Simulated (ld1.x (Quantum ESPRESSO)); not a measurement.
# A PAW potential for Pa, from input to tests

Aim: build the potential from the settings below, then test how well it stands in for the atom: other configurations, scattering, ghost states and the plane-wave cutoff that it needs.

Program: ld1.x (Quantum ESPRESSO) 7.5. Reference atom: PBEsol, scalar-relativistic, spherical and spin-unpolarised. All values are calculated.

### 1 The atom and the settings

Typed settings, in words:

- element: protactinium (Pa, Z = 91)
- type: PAW
- frozen core: [Xe] 4f14
- valence charge: 23
- reference configuration: 5d10 5f2 6s2 6p6 6d1 7s2 7p0
- partial waves: 6s (bound): rcut 1.90, rcutus 2.25 bohr; 7s (bound): rcut 1.90, rcutus 2.25 bohr; 6p (bound): rcut 2.40, rcutus 2.90 bohr; 7p (bound, empty): rcut 2.40, rcutus 2.90 bohr; 5d (bound): rcut 1.40, rcutus 1.75 bohr; 6d (bound): rcut 1.40, rcutus 1.75 bohr; 5f (bound): rcut 1.55, rcutus 1.80 bohr; 5f channel at 0.6 Ry: rcut 1.55, rcutus 1.80 bohr
- local potential: all-electron potential smoothed inside 1.75 bohr (lloc = -2)
- core correction: Bessel-smoothed model core, default radius (core density twice the valence density)
- augmentation charge: BESSEL, radius 1.40 bohr

The outer shells as boxes (Hund's rule for the drawing; the calculation is spin-unpolarised):

```
[Xe] core
4f [↑↓][↑↓][↑↓][↑↓][↑↓][↑↓][↑↓]
5d [↑↓][↑↓][↑↓][↑↓][↑↓]
5f [↑ ][↑ ][  ][  ][  ][  ][  ]
6s [↑↓]
6p [↑↓][↑↓][↑↓]
6d [↑ ][  ][  ][  ][  ]
7s [↑↓]
7p [  ][  ][  ]
```

### 2 Generation

Pa.in

```
 &input
   title='Pa', zed=91., rel=1, dft='PBESOL', iswitch=3,
   config='[Rn] 5f2 6d1 7s2 7p0',
   nld=4, rlderiv=3.15, eminld=-9.0, emaxld=5.0, deld=0.04
 /
 &inputp
   pseudotype=3, lpaw=.true., tm=.true., lloc=-2, rcloc=1.75,
   nlcc=.true., new_core_ps=.true.,
   which_augfun='BESSEL', rmatch_augfun=1.40,
   file_pseudopw='Pa.UPF', file_wfcaegen='ae.wfc', file_wfcncgen='nc.wfc', file_beta='beta', file_chi='chi', file_wfcusgen='us.wfc'
 /
8
6S  1  0   2.00   0.00  1.90  2.25  0.0
7S  2  0   2.00   0.00  1.90  2.25  0.0
6P  2  1   6.00   0.00  2.40  2.90  0.0
7P  3  1   0.00   0.00  2.40  2.90  0.0
5D  3  2  10.00   0.00  1.40  1.75  0.0
6D  4  2   1.00   0.00  1.40  1.75  0.0
5F  4  3   2.00   0.00  1.55  1.80  0.0
5F  4  3   0.00   0.60  1.55  1.80  0.0
 &test
   configts(1)='5d10 5f2 6s2 6p6 6d1 7s2 7p0'
 /
```

Command:

```
$ ld1.x < Pa.in > Pa.out
```

The output, Pa.out (without the banner and most projector matrices):

```text
     Program LD1 v.7.5
     --------------------------- All-electron run ----------------------------

     Pa
     scalar relativistic calculation

     atomic number is 91.00
     dft =PBESOL   lsd =0 sic =0 latt =0  beta=0.20 tr2=1.0E-14
     Exchange-correlation= PBESOL
                           (   1   4  10   8   0   0   0)
     mesh =1291 r(mesh) = 100.90107 a.u. xmin = -7.00 dx = 0.01250
     1 Ry =  13.60569312 eV, c = 137.03599908

     n l     nl                  e(Ry)          e(Ha)          e(eV)
     1 0     1S 1( 2.00)     -8306.6738     -4153.3369   -113018.0546
     2 0     2S 1( 2.00)     -1546.6387      -773.3194    -21043.0918
     2 1     2P 1( 6.00)     -1289.0228      -644.5114    -17538.0481
     3 0     3S 1( 2.00)      -388.9620      -194.4810     -5292.0981
     3 1     3P 1( 6.00)      -317.2884      -158.6442     -4316.9280
     4 0     4S 1( 2.00)       -98.3342       -49.1671     -1337.9051
     4 1     4P 1( 6.00)       -74.9228       -37.4614     -1019.3768
     3 2     3D 1(10.00)      -254.2390      -127.1195     -3459.0985
     5 0     5S 1( 2.00)       -21.6541       -10.8270      -294.6188
     5 1     5P 1( 6.00)       -14.4673        -7.2336      -196.8370
     4 2     4D 1(10.00)       -51.0673       -25.5336      -694.8056
     6 0     6S 1( 2.00)        -3.3612        -1.6806       -45.7310
     5 2     5D 1(10.00)        -6.8405        -3.4202       -93.0693
     4 3     4F 1(14.00)       -25.6439       -12.8220      -348.9032
     6 1     6P 1( 6.00)        -1.6475        -0.8238       -22.4156
     5 3     5F 1( 2.00)        -0.1744        -0.0872        -2.3722
     6 2     6D 1( 1.00)        -0.1754        -0.0877        -2.3861
     7 0     7S 1( 2.00)        -0.3082        -0.1541        -4.1937
     7 1     7P 1( 0.00)        -0.0839        -0.0420        -1.1416

     final scf error:  7.8E-15 reached in  28 iterations

     Etot =  -54398.430886 Ry,  -27199.215443 Ha, -740128.357012 eV

     Ekin =   63764.280389 Ry,   31882.140194 Ha,  867557.231181 eV
     Encl = -137541.827958 Ry,  -68770.913979 Ha,-1871351.902767 eV
     Eh   =   20291.164411 Ry,   10145.582206 Ha,  276075.356088 eV
     Exc  =    -912.047729 Ry,    -456.023864 Ha,  -12409.041513 eV

     normalization and overlap integrals

     s(1S/1S) =  1.000000  <r> =   0.0139  <r2> =    0.0003  r(max) =   0.0082
     s(2S/2S) =  1.000000  <r> =   0.0582  <r2> =    0.0040  r(max) =   0.0492
     s(2P/2P) =  1.000000  <r> =   0.0541  <r2> =    0.0036  r(max) =   0.0419
     s(3S/3S) =  1.000000  <r> =   0.1502  <r2> =    0.0259  r(max) =   0.1390
     s(3P/3P) =  1.000000  <r> =   0.1543  <r2> =    0.0276  r(max) =   0.1407
     s(4S/4S) =  1.000000  <r> =   0.3259  <r2> =    0.1198  r(max) =   0.3093
     s(4P/4P) =  1.000000  <r> =   0.3507  <r2> =    0.1396  r(max) =   0.3293
     s(3D/3D) =  1.000000  <r> =   0.1403  <r2> =    0.0230  r(max) =   0.1152
     s(5S/5S) =  1.000000  <r> =   0.6817  <r2> =    0.5193  r(max) =   0.6467
     s(5P/5P) =  1.000000  <r> =   0.7680  <r2> =    0.6618  r(max) =   0.7147
     s(4D/4D) =  1.000000  <r> =   0.3643  <r2> =    0.1527  r(max) =   0.3334
     s(6S/6S) =  1.000000  <r> =   1.5082  <r2> =    2.5405  r(max) =   1.3863
     s(5D/5D) =  1.000000  <r> =   0.9068  <r2> =    0.9342  r(max) =   0.8201
     s(4F/4F) =  1.000000  <r> =   0.3623  <r2> =    0.1539  r(max) =   0.2906
     s(6P/6P) =  1.000000  <r> =   1.8638  <r2> =    3.9125  r(max) =   1.6514
     s(5F/5F) =  1.000000  <r> =   1.6146  <r2> =    3.3718  r(max) =   1.1070
     s(6D/6D) =  1.000000  <r> =   3.3272  <r2> =   13.2549  r(max) =   2.4636
     s(7S/7S) =  1.000000  <r> =   4.1152  <r2> =   19.1192  r(max) =   3.5400
     s(7P/7P) =  1.000000  <r> =   6.0870  <r2> =   42.6001  r(max) =   4.9612

     ------------------------ End of All-electron run ------------------------

     --------------------- Generating PAW atomic setup --------------------

      Generating local potential from pseudized AE potential:
      Matching radius rcloc =   1.7500
      Enforcing V''(0)=0 (lloc=-2)

      Local pseudo, rcloc= 1.758 Estimated cut-off energy=    10.24 Ry

      Computing core charge for nlcc:

       r > 0.65 : true rho core
      Core charge pseudized with two Bessel functions
      Integrated core pseudo-charge :  25.60
      Wfc-us  6S rcutus= 2.257  Estimated cut-off energy=    10.77 Ry
      Wfc-us  7S rcutus= 2.257  Estimated cut-off energy=    21.18 Ry
      Wfc-us  6P rcutus= 2.898  Estimated cut-off energy=    10.23 Ry
      Wfc-us  7P rcutus= 2.898  Estimated cut-off energy=    18.79 Ry
      Wfc-us  5D rcutus= 1.758  Estimated cut-off energy=    41.03 Ry
      Wfc-us  6D rcutus= 1.758  Estimated cut-off energy=    33.62 Ry
      Wfc-us  5F rcutus= 1.802  Estimated cut-off energy=    48.41 Ry
      Wfc-us  5F rcutus= 1.802  Estimated cut-off energy=    53.81 Ry

     Required augmentation: BESSEL   radius:    1.400000
     Suggested rho cutoff for augmentation:  78.46 Ry

     Estimated PAW energy =-1259.806583 Ryd

     The PAW screened D coefficients
     8.97575     3.44089     0.00000     0.00000     0.00000     0.00000
     0.00000     0.00000
     3.44089     1.32633     0.00000     0.00000     0.00000     0.00000
     0.00000     0.00000
     0.00000     0.00000     1.19516     1.06002     0.00000     0.00000
     0.00000     0.00000
     0.00000     0.00000     1.06002     0.54456     0.00000     0.00000
     0.00000     0.00000
     0.00000     0.00000     0.00000     0.00000    -7.10116    -0.58305
     0.00000     0.00000
     0.00000     0.00000     0.00000     0.00000    -0.58305     0.15980
     0.00000     0.00000
     0.00000     0.00000     0.00000     0.00000     0.00000     0.00000
    -1.54364    -0.94154
     0.00000     0.00000     0.00000     0.00000     0.00000     0.00000
    -0.94154    -0.56520

     The PAW descreened D coefficients (US)
    -1.92280    -0.74095     0.00000     0.00000     0.00000     0.00000
     0.00000     0.00000
    -0.74095    -0.37735     0.00000     0.00000     0.00000     0.00000
     0.00000     0.00000
     0.00000     0.00000     1.46887    -1.61336     0.00000     0.00000
     0.00000     0.00000
     0.00000     0.00000    -1.61336    -1.37438     0.00000     0.00000
     0.00000     0.00000
     0.00000     0.00000     0.00000     0.00000     0.05919     1.21018
     0.00000     0.00000
     0.00000     0.00000     0.00000     0.00000     1.21018     0.31616
     0.00000     0.00000
     0.00000     0.00000     0.00000     0.00000     0.00000     0.00000
     1.22648     0.96013
     0.00000     0.00000     0.00000     0.00000     0.00000     0.00000
     0.96013     0.73711

     ------------------- End of pseudopotential generation -------------------

     [... the all-electron block is printed once more ...]


     Computing logarithmic derivative in   3.14373

       Warning: n=4, l=2 expected 1 nodes, found 0
       Setting wfc to zero for this iteration
       (This warning will only be printed once per wavefunction)

       Zero norm: self consistency problem; state:  5 (l=  2, j=0.0)

       Warning: n=3, l=2 expected 0 nodes, found 1
       Setting wfc to zero for this iteration
       (This warning will only be printed once per wavefunction)

       Warning: n=2, l=1 expected 0 nodes, found 1
       Setting wfc to zero for this iteration
       (This warning will only be printed once per wavefunction)

       Zero norm: self consistency problem; state:  5 (l=  2, j=0.0)

       Warning: n=1, l=0 expected 0 nodes, found 1
       Setting wfc to zero for this iteration
       (This warning will only be printed once per wavefunction)

     Computing logarithmic derivative in   3.14373
     Computing the partial wave expansion
     R is outside the sphere for l=    0 j= 0.00
     R is outside the sphere for l=    0 j= 0.00
     R is outside the sphere for l=    1 j= 0.00
     R is outside the sphere for l=    1 j= 0.00
     R is outside the sphere for l=    2 j= 0.00
     R is outside the sphere for l=    2 j= 0.00
     R is outside the sphere for l=    3 j= 0.00
     R is outside the sphere for l=    3 j= 0.00

     ---------------------- Testing the pseudopotential ----------------------

     Pa
     scalar relativistic calculation

     atomic number is 91.00   valence charge is 23.00
     dft = SLA  PW   PSX  PSC   lsd =0 sic =0 latt =0  beta=0.20 tr2=1.0E-14
     mesh =1291 r(mesh) = 100.90107 xmin = -7.00 dx = 0.01250

     n l     nl             e AE (Ry)        e PS (Ry)    De AE-PS (Ry)
     3 2     5D   1(10.00)       -6.84047       -7.15958        0.31911  !
     4 3     5F   1( 2.00)       -0.17435       -0.49760        0.32325  !
     1 0     6S   1( 2.00)       -3.36116       -3.70157        0.34041  !
     2 1     6P   1( 6.00)       -1.64752       -1.97752        0.33000  !
     4 2     6D   1( 1.00)       -0.17537       -0.05376       -0.12162  !
     2 0     7S   1( 2.00)       -0.30823       -0.53002        0.22179  !
     3 1     7P   1( 0.00)       -0.08391       -0.05916       -0.02474  !

     eps = 1.6E-15  iter = 56

     Etot =  -54398.430886 Ry,  -27199.215443 Ha, -740128.357012 eV
     Etotps = -1259.518551 Ry,    -629.759276 Ha,  -17136.622889 eV

     Ekin =     690.934080 Ry,     345.467040 Ha,    9400.637057 eV
     Encl =   -1348.275703 Ry,    -674.137852 Ha,  -18344.225462 eV
     Ehrt =     309.606545 Ry,     154.803272 Ha,    4212.411635 eV
     Ecxc =    -911.783472 Ry,    -455.891736 Ha,  -12405.446119 eV
     (Ecc =     -97.285747 Ry,     -48.642874 Ha,   -1323.640024 eV)

     ---------------------- End of pseudopotential test ----------------------
```

Run time: 3.4 s. Hardware: 1 thread of Neoverse-V2, shared host. This counts the later configuration tests of the new file too.

All-electron and pseudo partial waves u(r) = r·R(r), from the program's wave files:

| r (bohr) | 7p AE | 7p PS | 7s AE | 7s PS |
| --- | --- | --- | --- | --- |
| 0.145 | -0.0345 | 0.0148 | 0.0456 | -0.1413 |
| 0.290 | 0.0777 | 0.0569 | -0.1046 | -0.2702 |
| 0.435 | -0.0371 | 0.1203 | 0.1094 | -0.3758 |
| 0.580 | -0.1164 | 0.1955 | 0.1713 | -0.4501 |
| 0.725 | -0.0915 | 0.2720 | 0.0554 | -0.4888 |
| 0.870 | -0.0108 | 0.3390 | -0.1040 | -0.4913 |
| 1.015 | 0.0764 | 0.3877 | -0.2220 | -0.4607 |
| 1.160 | 0.1441 | 0.4120 | -0.2735 | -0.4026 |
| 1.305 | 0.1840 | 0.4096 | -0.2645 | -0.3240 |
| 1.450 | 0.1970 | 0.3817 | -0.2111 | -0.2321 |
| 1.595 | 0.1879 | 0.3328 | -0.1304 | -0.1337 |
| 1.740 | 0.1620 | 0.2691 | -0.0362 | -0.0339 |
| 1.885 | 0.1246 | 0.1975 | 0.0612 | 0.0635 |
| 2.030 | 0.0800 | 0.1246 | 0.1548 | 0.1557 |
| 2.175 | 0.0316 | 0.0551 | 0.2406 | 0.2406 |
| 2.320 | -0.0181 | -0.0081 | 0.3162 | 0.3162 |
| 2.465 | -0.0672 | -0.0642 | 0.3809 | 0.3809 |
| 2.610 | -0.1146 | -0.1142 | 0.4345 | 0.4345 |
| 2.755 | -0.1594 | -0.1594 | 0.4777 | 0.4777 |
| 2.900 | -0.2012 | -0.2012 | 0.5114 | 0.5114 |
| 3.045 | -0.2396 | -0.2396 | 0.5364 | 0.5364 |
| 3.190 | -0.2746 | -0.2746 | 0.5538 | 0.5538 |
| 3.335 | -0.3062 | -0.3062 | 0.5645 | 0.5645 |
| 3.480 | -0.3343 | -0.3343 | 0.5694 | 0.5694 |
| 3.625 | -0.3591 | -0.3591 | 0.5693 | 0.5693 |
| 3.770 | -0.3806 | -0.3806 | 0.5650 | 0.5650 |

[end of part 1 of 2]
